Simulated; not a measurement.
This script makes vertical spin-state energies of C2H5AlAsN, SMILES N#C[CH]([AlH2])[AsH2] with the DFT code, driven from Python.

The script, `spin_c2h5alasn.py`:
```python
# -*- coding: utf-8 -*-
'''Vertical spin-state energies of C2H5AlAsN.'''

from dataclasses import dataclass

import dft as az


@dataclass(frozen=True)
class Settings:
    basis_set: str = 'def2-SVPD'
    xc: str = 'b3lyp'
    vdw: str = 'd4'


cfg = Settings()

molecule = (
    az.Crystal.molecule()
    .atom('N', [-1.9444, -1.3667, 1.5327])
    .atom('C', [-1.2955, -0.7185, 0.8267])
    .atom('C', [-0.439, 0.0538, -0.0631])
    .atom('Al', [0.9871, -1.1631, -0.9057])
    .atom('As', [0.5515, 1.4043, 0.9905])
    .atom('H', [-1.0085, 0.5649, -0.8391])
    .atom('H', [2.5034, -0.95, -0.6617])
    .atom('H', [0.4421, -2.3608, -1.8251])
    .atom('H', [-0.7312, 2.3081, 1.199])
    .atom('H', [1.0176, 2.1769, -0.2511])
)

setup = (
    molecule.calculation()
    .basis(gaussian=cfg.basis_set)
    .functional(cfg.xc, dispersion=cfg.vdw)
)
found = {}
for unpaired in [0, 2]:
    report = setup.spin('collinear', total=unpaired).run(threads=1, backend='cpu').report
    s = unpaired / 2
    found[unpaired] = report['free_energy_ev']
    print(f'2S+1 = {unpaired + 1}: E = {found[unpaired]:.5f} eV, <S^2> = {abs(report["mean_field"]["state"]["spin_squared"]):.3f} (pure state {s * (s + 1):.2f})')
lowest = min(found, key=found.get)
for unpaired, e in found.items():
    print(f'multiplicity {unpaired + 1}: {23.060548 * (e - found[lowest]):.1f} kcal/mol above the lowest')
```

Which spin state is lowest at this geometry, and how far above lie the others?

In order: multiplicity 1 (+0.00 eV) and multiplicity 3 (+4.46 eV), all at the one geometry.

The output:

Output of `python spin_c2h5alasn.py`:
```text
2S+1 = 1: E = -71072.51125 eV, <S^2> = 0.000 (pure state 0.00)
2S+1 = 3: E = -71068.05120 eV, <S^2> = 2.014 (pure state 2.00)
multiplicity 1: 0.0 kcal/mol above the lowest
multiplicity 3: 102.9 kcal/mol above the lowest
```

Caveats:
- Total energies depend on the basis set; only differences at equal settings carry meaning.
- The geometry is a force-field or estimated start, not a minimum of this method, and the basis set is short of its limit. All parts are taken at fixed geometry, without zero-point energy.
- b3lyp holds the VWN-RPA fit, as in Gaussian; the form of ORCA and Turbomole is b3lyp5.
- Finished in 57 s on 1 thread of AMD EPYC 7R43 64-Core Processor (Zen 3), on a shared host, peak memory 0.71 GiB.

(A comment or docstring line of the script was reworded after the run, the code is as it ran; lines on the test bed's own set-up are left out of the output.)
